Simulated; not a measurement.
# NbCuS2 (NaFeO2 type): one cell, many starting occupations, part 3 of 4

Aim: start the open shells of NbCuS2 (NaFeO2 type) from different occupation matrices at one fixed cell, and see in which states the SCF ends. Cell and atoms stay fixed. This structure was made by substitution into a known type, so it needn't be the compound's stable form.

DFT PBE+U (U_eff = 8 eV on Nb d), plane waves, PAW. Earlier steps stand in the parts before.

## 4. Random orbitals: single harmonics, first filling

input.yaml reads:

```yaml
crystal:
  lattice:
    - [1.83799371, 1.06116616, 6.67261853]
    - [-1.83799371, 1.06116616, 6.67261853]
    - [0.0, -2.12233232, 6.67261853]
  atoms:
    - { symbol: Cu, position: [0.5, 0.5, 0.5] }
    - { symbol: Nb, position: [0.0, 0.0, 0.0], spin: 2.0 }
    - { symbol: S, position: [0.2667, 0.2667, 0.2667] }
    - { symbol: S, position: [0.7333, 0.7333, 0.7333] }
basis:
  ecutwfc: 420
  ecutrho_ratio: 4
kpoints:
  mp_grid: { grid: [6, 6, 6] }
hamiltonian:
  xc: pbe
  hubbard:
    sites:
      - { site: 1, l: d, u_eff: 8.0, starting_ns: [{ spin: up, occupation_matrix: s1up }, { spin: down, occupation_matrix: s1down }] }
    occupation_matrices:
      s1up:
        matrix:
          - [0.97, 0.0, 0.0, 0.0, 0.0]
          - [0.0, 0.02, 0.0, 0.0, 0.0]
          - [0.0, 0.0, 0.02, 0.0, 0.0]
          - [0.0, 0.0, 0.0, 0.02, 0.0]
          - [0.0, 0.0, 0.0, 0.0, 0.97]
      s1down:
        matrix:
          - [0.02, 0.0, 0.0, 0.0, 0.0]
          - [0.0, 0.02, 0.0, 0.0, 0.0]
          - [0.0, 0.0, 0.02, 0.0, 0.0]
          - [0.0, 0.0, 0.0, 0.02, 0.0]
          - [0.0, 0.0, 0.0, 0.0, 0.02]
    ns_hold: until_converged
scf:
  occupations: { method: gaussian, width: 0.05 }
  lower_state_search: "off"
  max_iter: 150
output:
  forces: true
  stress: true
  eigenvalues: true
  populations: true
  hubbard: { sites: [{ site: 1, l: d }] }
  write_density: true
  write_potential: true
  elf: true
  volumetric_format: npy
magnetization:
  spin_polarized: true
```

The typed matrices put 0.97 on the chosen orbitals and 0.02 on the others, and are held until the SCF converges, then released.

On the command line:

```
$ dft run input.yaml --threads 2 --pin off --max-ram 3072MiB --backend cpu --events-out ev --progress --plain --runs-dir out
```

The program printed:

```text
Warning: crystal.symmetry: narrowed to the stabiliser of the occupation matrices — unitary ops 12 → 4; lowered by the specified shell (site 1, l: d); largest admitted image defect 8.9e-16, smallest excluded 7.1e-1 — at a splitting's scale: the group the occupation matrices' own texture admits
Warning: RAYON_NUM_THREADS=2 ignored (pool sized by the plan → 2); use --threads N
basis.fft_grid_basis auto: the FFT boxes are laid along the combinations [[1, -1, 0], [0, 1, 0], [0, -1, 1]] of the cell's own vectors, 3.676, 7.002 and 3.676 Å long. The dense box has 25×48×25 points. Along the cell's own vectors, as sized, it would have 48×48×48, 3.69 times as many. Of the 12 symmetry operations that the crystal satisfies within crystal.symmetry.tolerance (time reversal apart; of a slab, those that keep its plane) the dense box along the cell's own vectors carries 12, and the one as laid loses 8 of those. basis.fft_grid_basis: typed keeps the cell's own vectors: state it where this run's energies or levels are differenced outside the engine with another run's, or held beside a run that keeps those vectors. Those combinations have planes normal to reciprocal vector 3, as the cell's own vectors have. Each planar average written beside output.write_density, output.write_potential has a row for each plane of the box: 25. The volumetric files lie along those combinations, not along the cell's own vectors: a cube or XSF file states them, and fields.json those of NumPy files.
Cu: projections on atomic orbitals take those of the free atom [Ne] 3s2 3p6 3d10 4s1, of charge +0.00 (hamiltonian.pseudopotentials.projection_atoms); the dataset's partial waves leave at most 2.0e-6 of an orbital's norm unspanned inside its sphere
Nb: projections on atomic orbitals take those of the free atom [Ar 3d10] 4s2 4p6 4d4 5s1, of charge +0.00 (hamiltonian.pseudopotentials.projection_atoms); the dataset's partial waves leave at most 4.9e-6 of an orbital's norm unspanned inside its sphere
S: projections on atomic orbitals take those of the free atom [Ne] 3s2 3p4, of charge +0.00 (hamiltonian.pseudopotentials.projection_atoms); the dataset's partial waves leave at most 1.6e-7 of an orbital's norm unspanned inside its sphere
Engine: dft, aarch64-unknown-linux-gnu
Pseudopotentials: kind: paw
Pseudopotential: Cu, paw, valence charge 19, recommended cutoff 420 eV (normal), Cu.paw
Pseudopotential: Nb, paw, valence charge 13, recommended cutoff 420 eV (normal), Nb.paw
Pseudopotential: S, paw, valence charge 6, recommended cutoff 420 eV (normal), S.paw
Functional definition: PBE
  parameter kappa = 0.804
  parameter beta = 0.06672455060314922
  exchange = pbe_x(kappa = kappa, mu = beta*pi^2/3)
  correlation = pbe_c(beta = beta)
Crystal: 4 atoms, lattice volume = 78.086 Å³
Basis set: ecut = 420 eV, 1529 PW (Γ), FFT grids on a1−a2, a2, −a2+a3, exchange–correlation on 50×96×50 points (8 copies of the dense FFT grid, shifted against one another)
Bands: 28, of which v1, the nominal top of the filled ones, is band 22 counted from 1 (21 counted from 0)
Symmetry: 4 space group operations
k-points: 68 of 216
Non-local potential: Cu, projectors of the file, l = 0: 3, l = 1: 2, l = 2: 3, l = 3: 1
Non-local potential: Nb, projectors of the file, l = 0: 3, l = 1: 2, l = 2: 2, l = 3: 1
Non-local potential: S, projectors of the file, l = 0: 2, l = 1: 2, l = 2: 2
PAW form: soft (Blöchl's): semilocal exchange-correlation on the pseudo side does not see the compensation charge
PAW one-centre angular grid: Cu, 590 points (default); XC on 64 Gauss nodes
PAW one-centre angular grid: Nb, 590 points (default); XC on 64 Gauss nodes
PAW one-centre angular grid: S, 110 points (default); XC on 64 Gauss nodes
Initial density: superposition of atomic densities (chi_scale 0.1, normalization cell, long waves kept (reshape's long-wave potential 0.11 eV rms))
Starting moments: Σ|m| = 2 μB on 1 of 4 sites
Initial wavefunctions: pseudopotential atomic-orbital guess
Functional: x = pbe(κ = 0.804, μ = 0.2195149727645171), c = pbe(β = 0.06672455060314922)
SCF iter   1: F=—  HF=-12975.440613 eV  |F-HF|=—  |Δ(HF+E_count)|=         —  Δρ=5.00e-2 (↑5.00e-2 ↓4.28e-2)  dr2=6.50e0  dr2_m=5.21e-1  M=1.999 μB ∫|m|=2.042 μB  β_m=0.30  ethr=3.10e-3  ⟨swp⟩=5.9  Hψ=16171  notcnv=0
preconditioner: auto → Resta (q_TF=auto, 2.480 Å⁻¹)  ε∞=9.0  [insulator: Δε(μ)=0.123 eV  Ē_g=7.875 eV  σ=0.050 eV  W_gap=0.91  n_scr=22 (ndim 8)  ℏωp=22.2 eV  f_vac=0.000  D(μ)=0.04/eV (n_scr^D=0)  ε∞_Penn≈9.0]
spin=Collinear: Resta preconditioning applied to the charge; magnetization (m = ρ↑ − ρ↓) channel mixes plain (no charge-response kernel on spin).
SCF iter   2: F=—  HF=-12974.756252 eV  |F-HF|=—  |Δ(HF+E_count)|=   6.84e-1  Δρ=3.36e-2 (↑3.36e-2 ↓2.68e-2)  dr2=1.98e0  dr2_m=2.70e-1  M=2.000 μB ∫|m|=2.054 μB  β_m=0.30  ethr=3.10e-3  ⟨swp⟩=2.2  Hψ=6648  notcnv=0  defer=193
SCF iter   3: F=—  HF=-12974.442085 eV  |F-HF|=—  |Δ(HF+E_count)|=   3.14e-1  Δρ=2.09e-2 (↑2.09e-2 ↓1.79e-2)  dr2=8.10e-1  dr2_m=1.38e-1  M=2.000 μB ∫|m|=2.070 μB  β_m=0.30  ethr=3.10e-3  ⟨swp⟩=2.0  Hψ=6334  notcnv=0  defer=192
SCF iter   4: F=—  HF=-12974.345155 eV  |F-HF|=—  |Δ(HF+E_count)|=   9.69e-2  Δρ=1.12e-2 (↑1.06e-2 ↓1.12e-2)  dr2=4.77e-2  dr2_m=6.93e-2  M=2.000 μB ∫|m|=2.085 μB  β_m=0.30  ethr=1.84e-3  ⟨swp⟩=2.1  Hψ=6099  notcnv=0  defer=192
SCF iter   5: F=—  HF=-12974.390126 eV  |F-HF|=—  |Δ(HF+E_count)|=   4.50e-2  Δρ=8.46e-3 (↑8.46e-3 ↓8.45e-3)  dr2=3.38e-2  dr2_m=3.85e-2  M=2.000 μB ∫|m|=2.087 μB  β_m=0.30  ethr=1.09e-4  ⟨swp⟩=2.1  Hψ=7811  notcnv=0  defer=189
SCF iter   6: F=—  HF=-12974.405008 eV  |F-HF|=—  |Δ(HF+E_count)|=   1.49e-2  Δρ=5.51e-3 (↑5.51e-3 ↓5.51e-3)  dr2=4.42e-3  dr2_m=2.05e-2  M=2.000 μB ∫|m|=2.092 μB  β_m=0.30  ethr=7.69e-5  ⟨swp⟩=2.0  Hψ=5065  notcnv=0  defer=189
SCF iter   7: F=—  HF=-12974.416339 eV  |F-HF|=—  |Δ(HF+E_count)|=   1.13e-2  Δρ=4.03e-3 (↑3.97e-3 ↓4.03e-3)  dr2=1.15e-3  dr2_m=1.10e-2  M=2.000 μB ∫|m|=2.097 μB  β_m=0.30  ethr=1.00e-5  ⟨swp⟩=2.0  Hψ=6351  notcnv=0  defer=189
Mixer restart at iter 7: flushing history
spin-set hold released at iteration 7 (site moments contracting): the magnetisation degrees of freedom join the quasi-Newton model from the next iteration; the mixer history was flushed
SCF iter   8: F=—  HF=-12974.422425 eV  |F-HF|=—  |Δ(HF+E_count)|=   6.09e-3  Δρ=2.92e-3 (↑2.86e-3 ↓2.92e-3)  dr2=1.32e-4  dr2_m=5.95e-3  M=2.000 μB ∫|m|=2.099 μB  β_m=0.60  ethr=2.62e-6  ⟨swp⟩=2.1  Hψ=6911  notcnv=0  defer=189
SCF iter   9: F=—  HF=-12974.431049 eV  |F-HF|=—  |Δ(HF+E_count)|=   8.62e-3  Δρ=1.79e-3 (↑1.79e-3 ↓1.76e-3)  dr2=4.94e-3  dr2_m=2.97e-4  M=2.000 μB ∫|m|=2.106 μB  β_m=0.47  ethr=3.00e-7  ⟨swp⟩=3.0  Hψ=9640  notcnv=0  defer=190
[... 36 lines left out ...]
SCF iter  45: F=—  HF=-12976.105490 eV  |F-HF|=—  |Δ(HF+E_count)|=   1.16e-3  Δρ=1.32e-4 (↑1.32e-4 ↓3.39e-5)  dr2=8.19e-6  dr2_m=2.94e-6  M=2.000 μB ∫|m|=2.226 μB  β_m=0.91  ethr=7.80e-11  ⟨swp⟩=5.4  Hψ=14055  notcnv=0  defer=209
SCF iter  46: F=—  HF=-12976.010600 eV  |F-HF|=—  |Δ(HF+E_count)|=   9.49e-2  Δρ=5.53e-3 (↑5.53e-3 ↓6.64e-5)  dr2=1.11e-2  dr2_m=5.47e-3  M=2.000 μB ∫|m|=2.208 μB  ethr=7.80e-11  ⟨swp⟩=7.7  Hψ=27231  notcnv=0
Mixer restart at iter 46: flushing history
iteration 46: the SCF's residuals had fallen too slowly under its mixing. It goes on by minimising its free energy, and can end on another state than longer mixing would; under `scf.algorithm: density_mixing` no SCF does so, but by `scf.convergence.dm_fallback`
SCF iter  47: F=—  HF=-12976.107215 eV  |F-HF|=—  |Δ(HF+E_count)|=   9.66e-2  Δρ=6.66e-4 (↑6.48e-4 ↓6.66e-4)  dr2=1.99e-3  dr2_m=7.56e-5  M=2.000 μB ∫|m|=2.219 μB  ethr=7.80e-11  ⟨swp⟩=5.1  Hψ=34337  notcnv=0
SCF iter  48: F=—  HF=-12976.106989 eV  |F-HF|=—  |Δ(HF+E_count)|=   2.27e-4  Δρ=1.35e-4 (↑1.35e-4 ↓9.82e-5)  dr2=6.84e-5  dr2_m=2.20e-6  M=2.000 μB ∫|m|=2.223 μB  ethr=7.80e-11  ⟨swp⟩=4.4  Hψ=21065  notcnv=0
SCF iter  49: F=—  HF=-12976.106981 eV  |F-HF|=—  |Δ(HF+E_count)|=   7.53e-6  Δρ=2.80e-5 (↑2.80e-5 ↓2.52e-5)  dr2=1.77e-6  dr2_m=4.05e-8  M=2.000 μB ∫|m|=2.222 μB  ethr=7.80e-11  ⟨swp⟩=3.2  Hψ=16736  notcnv=0
SCF iter  50: F=—  HF=-12976.106983 eV  |F-HF|=—  |Δ(HF+E_count)|=   1.30e-6  Δρ=7.15e-6 (↑5.94e-6 ↓7.15e-6)  dr2=8.37e-8  dr2_m=1.61e-8  M=2.000 μB ∫|m|=2.223 μB  ethr=7.80e-11  ⟨swp⟩=7.3  Hψ=26939  notcnv=0
SCF iter  51: F=—  HF=-12976.106986 eV  |F-HF|=—  |Δ(HF+E_count)|=   3.87e-6  Δρ=6.84e-6 (↑6.84e-6 ↓6.23e-6)  dr2=4.23e-8  dr2_m=1.56e-8  M=2.000 μB ∫|m|=2.223 μB  ethr=7.80e-11  ⟨swp⟩=8.0  Hψ=28172  notcnv=0
SCF iter  52: F=-12976.106988 eV  HF=-12976.106988 eV  |F-HF|=5.60e-9  |Δ(HF+E_count)|=   1.22e-6  Δρ=2.07e-6 (↑2.07e-6 ↓1.72e-6)  dr2=8.48e-9  dr2_m=5.88e-10  M=2.000 μB ∫|m|=2.223 μB  ethr=7.80e-11  ⟨swp⟩=7.9  Hψ=25910  notcnv=0
SCF iter  53: F=-12976.106988 eV  HF=-12976.106988 eV  |F-HF|=5.60e-9  |Δ(HF+E_count)|=  3.64e-12  Δρ=2.07e-6 (↑2.07e-6 ↓1.72e-6)  dr2=8.48e-9  dr2_m=5.88e-10  M=2.000 μB ∫|m|=2.223 μB  ethr=1.93e-11  ⟨swp⟩=5.8  Hψ=24575  notcnv=0
WARN: hamiltonian.hubbard: on 1 of 2 specified blocks the occupation matrix of this SCF's result fails the test of the specified filling. At site 1 ↑ (sites count from 0 in the list of atoms of the cell that this SCF solves) the least filled combination of the orbitals specified full has occupation 0.781, and the fullest combination of the orbitals specified empty has occupation 0.562; the filling counts as kept where the first is at least 0.75 and exceeds the second by more than 0.25. The state of this SCF's result may not hold the specified filling, though these bounds can also misjudge a state that does. This warning does not say which state is lower in energy, or whether the specified filling is a self-consistent state at all; see hamiltonian.hubbard.sites[].starting_ns, Limitations, and scf.initial_density.shell_occupations in the input reference
SCF 1 converged in 53 iterations: F = -12976.106988 eV  dr2 = 8.48e-9
SCF converged after 53 iterations
Stability not told: the SCF's own minimisation came to no verdict on its close; the lowest value that the minimisation read is 6.7e-3 (residual 1.6e-4): no lower mode is shown, and none is ruled out
Magnetization: 2.0000 μB (23.0000 up, 21.0000 down)
Absolute magnetization: 2.2314 μB (∫|ρ↑−ρ↓|, with the PAW one-centre terms)
Spin contamination: 0.0281 ħ² per cell (⟨S²⟩ above its minimum at these occupations)
Per-site moments (μB) at R_I (Å): [(0.019751909401176403, 1.203631727010887), (1.3523100308475986, 1.0340073826874052), (-0.03499571119066132, 1.0340073826874052), (-0.03499571119066121, 1.0340073826874054)]
Free energy (F): -12976.106988 eV
Harris-Foulkes:  -12976.106988 eV  (|F-HF|=5.60e-9)
Internal energy: -12976.106988 eV  (E = F + TS)
E sigma→0 (E₀):  -12976.106988 eV
Fermi energy:    10.014546 eV
--- Per-component energies (eV) ---
  E_band       = -618.062993
  E_kinetic    = 912.765762
  E_local      = -6715.735975  (includes V_loc(G=0)·N_el)
  E_nonlocal   = 591.264207
  E_hartree    = 2853.476614
  E_xc         = -456.463450
  E_vxc        = -499.317324  (∫ρ·V_xc dr)
  E_hubbard    = 4.896009  (on-site DFT+U / exact-exchange correction)
  E_vhub       = -4.766667  (the Hubbard potential's part of the band-sum identity)
  E_paw        = -5958.777727  (= ΣΔE_a)
  E_vpaw       = -609.223682  (= ΣTr[D̂ρ^β])
  E_aug_tail   = 0.000291  (compensation charges beyond the density's cutoff)
  E_ewald      = -4207.532718
  E_smearing   = -0.000000  (= −TS)
  E_closure    = -0.000000  (closes the sum)
  Σ components = -12976.106988   (vs F -12976.106988, Δ=0.00e0)
--- Specified on-site occupations, and those of the state reported ---
  electrons in the specified blocks: 2.1000 specified, 3.6397 found
  site 1 (l=d) ↑: largest change of an orbital's occupation 0.6350; electrons 2.0000 specified, 2.8252 found; spectral distance 0.5217
  site 1 (l=d) ↓: largest change of an orbital's occupation 0.2791; electrons 0.1000 specified, 0.8145 found; spectral distance 0.4028
--- Forces (eV/Å), atoms counted from 1 ---
  atom   1  Cu     0.00000000     0.00000000     0.00000000
  atom   2  Nb     0.00000000    -0.00000000     0.00000000
  atom   3  S     -0.00000000     0.00134194    -2.75490857
  atom   4  S      0.00000000    -0.00134194     2.75490857
  max |Σ_I F_I| component: 4.44e-16 eV/Å
--- Stress (GPa, compression-positive) ---
       10.286769      -0.000000      -0.000000
        0.000000      10.418263      -0.120848
       -0.000000      -0.120848       3.449542
  P = ⅓ Tr σ = 8.0515 GPa (80.515 kbar)
--- Band table (eV; the first three rows and the last of 136) ---
  k-point 0 ↑: bands = ["-101.1043", "-58.5430", "-58.5393", "-58.5362", "-46.4638", "-22.7300", "-22.5869", "-22.4409", "-4.3029", "-2.7519", "2.1676", "3.7119", "5.6569", "6.8214", "6.8636", "7.7134", "8.4456", "8.4693", "8.4788", "8.5240", "8.5488", "8.5962", "8.6021", "10.7966", "12.0925", "13.7707", "13.9511", "13.9763"]
  k-point 1 ↑: bands = ["-101.1040", "-58.5430", "-58.5394", "-58.5362", "-46.4603", "-22.7639", "-22.5841", "-22.4504", "-4.0080", "-2.7523", "2.4240", "4.1125", "5.3191", "6.4020", "6.6854", "7.0674", "7.7379", "8.2890", "8.5176", "8.5750", "8.6012", "8.9917", "9.0565", "10.8974", "12.7772", "13.0014", "13.4665", "15.1966"]
  k-point 2 ↑: bands = ["-101.1035", "-58.5430", "-58.5396", "-58.5363", "-46.4493", "-22.8348", "-22.5753", "-22.4686", "-3.3273", "-2.7602", "2.9044", "5.0434", "5.0751", "5.3399", "5.9641", "6.6054", "7.3772", "7.9102", "8.4166", "8.6982", "8.7152", "9.0372", "9.0500", "11.1369", "12.9879", "13.3772", "14.3829", "14.9178"]
  k-point 67 ↓: bands = ["-101.1010", "-58.5497", "-58.5315", "-58.5284", "-45.3773", "-21.8577", "-21.2396", "-20.9781", "-4.0928", "-2.9313", "5.3908", "5.7264", "6.2911", "6.2953", "7.8562", "7.8635", "8.4378", "8.5737", "8.5768", "9.1639", "9.1728", "12.5182", "12.9049", "13.5091", "13.8446", "14.5064", "14.6688", "14.7917"]
Occupation matrices written to <dir>
--- Löwdin populations: 4 sites ---
  site symbol       q [e]    m [muB]
     0     Cu     18.4634     0.0441
     1     Nb     12.1946     2.0522
     2      S      6.5741    -0.0655
     3      S      6.5741    -0.0655
  spilling = 0.004407 (of n_electrons = 44.000000)
--- Occupation matrices: 1 shell (run DFT+U table (all-electron-ortho-atomic); ε = 1.68e-2) ---
  Nb1 d_4D: site group D3d (-3m)
  Nb1 d_4D up     Tr n = 2.8252  λ = 0.098 0.382 0.388 0.978 0.981  [x2-y2 0.51 (T2g 1.00) Eg(0.78) | 2× xz 0.35 (Eg 1.00) Eg(1.00) | 2× z2 0.39 (T2g 1.00) Eg(0.61)]
  Nb1 d_4D dn     Tr n = 0.8145  λ = 0.065 0.072 0.083 0.295 0.299  [3× z2 0.33 (T2g 1.00) Eg(0.67) | 2× yz 0.31 (Eg 1.00) Eg(1.00)]
  specified occupation → Nb1 d_4D up: matrix, ‖Δ‖_F = 0.9970, Tr Δ = -0.8252, displaced = 1.0698, d_λ = 0.5217; orbital distance = 1.0296
  specified occupation → Nb1 d_4D dn: matrix, ‖Δ‖_F = 0.4028, Tr Δ = -0.7145, displaced = 0.3572, d_λ = 0.4028; orbital distance = 0.0000
  Tr n, λ and their labels are of the run-group-symmetrised matrices; stabiliser: 4 of 24 elements of G0×{1,Θ} (closed), max defect 1.2e-15 at τ = 3.6e-3
```

It took 4.2 min on 2 threads of Arm Neoverse N1, shared host; peak memory 0.96 GiB.

Result: a gap on the mesh of 1.39 eV, pressure 8.1 GPa, moments in spheres Nb 1.35 μB, largest force component 2.75 eV/Å, 4 symmetry operations imposed. The program reports that the typed filling wasn't kept.

The shells' filling, with natural orbitals sorted by occupation:

| shell | channel | electrons | over 0.8 | 0.2 to 0.8 | under 0.2 |
| --- | --- | --- | --- | --- | --- |
| Nb 4d (atom 2) | up | 2.83 | 2 | 2 | 1 |
| Nb 4d (atom 2) | down | 0.81 | 0 | 2 | 3 |

The maps below are laid out on this run's own conventional cell (a, b, c = 3.676, 3.676, 20.018 Å).

Density in a lattice plane of the grid's cell (edges 3.68 and 20.02 Å, at 0.000 of the third edge), which holds Cu and Nb and S.

Values in e/Å³, 12 rows by 6 columns:
```
 0.07  0.10  0.23  0.35  0.23  0.10
 0.04  0.05  0.11  0.21  0.14  0.05
 0.77  1.01  0.23  0.08  0.23  1.01
 0.21  0.20  0.25  0.33  0.25  0.20
 0.05  0.08  0.23  0.38  0.23  0.08
64.56  3.62  0.14  0.02  0.14  3.62
 0.05  0.08  0.23  0.38  0.23  0.08
 0.21  0.20  0.25  0.33  0.25  0.20
 0.77  1.01  0.23  0.08  0.23  1.01
 0.04  0.05  0.14  0.21  0.11  0.05
 0.07  0.10  0.23  0.35  0.23  0.10
 4.23  3.39  0.26  0.15  0.26  3.39
```
Columns run along the first of these edges and rows up along the second, over one cell in 6 and 12 even steps from the bottom left corner. Atoms in the plane (fractional): Cu at (0.00, 0.50), Nb at (0.00, 0.00), S at (0.00, 0.27), S at (0.00, 0.73).

ELF in the same plane.

Ten even steps from ' ' (0.03) to '@' (0.91):
```
++..++##++..
    ==**==  
            
##==      ==
::@@**  **@@
##@@--  --@@
....::..::..
  ..##@@##..
    ..==..  
@@::      ::
    ..==..  
  ..##@@##..
....::..::..
##@@--  --@@
::@@**  **@@
##==      ==
            
    ==**==  
++..++##++..
  %%......%%
```
Columns run along the first of these edges and rows up along the second, over one cell in 6 and 20 even steps from the bottom left corner. Atoms in the plane (fractional): Cu at (0.00, 0.50), Nb at (0.00, 0.00), S at (0.00, 0.27), S at (0.00, 0.73).

Both are smooth fields of the valence electrons: close to the nuclei they are not physical.

Spin density (up less down) in a lattice plane of the grid's cell (edges 3.68 and 20.02 Å, at 0.000 of the third edge), which holds Cu and Nb and S.

Ten even steps from ' ' (-0.04 e/Å³) to '@' (0.47 e/Å³):
```
**::..  ..::
            
            
            
            
    ......  
  ..::..::..
            
            
            
            
            
  ..::..::..
    ......  
            
            
            
            
**::..  ..::
%%@@::..::@@
```
Columns run along the first of these edges and rows up along the second, over one cell in 6 and 20 even steps from the bottom left corner. Atoms in the plane (fractional): Cu at (0.00, 0.50), Nb at (0.00, 0.00), S at (0.00, 0.27), S at (0.00, 0.73).

Maxima of ELF outside the ion cores: 0.89 in the shell around S, 0.8 Å from S; 0.89 beside S, off the lines to its neighbours, 0.8 Å from S; 0.88 on the S–Nb line, 0.8 Å from S.

(Part 3 of 4 ends here.)
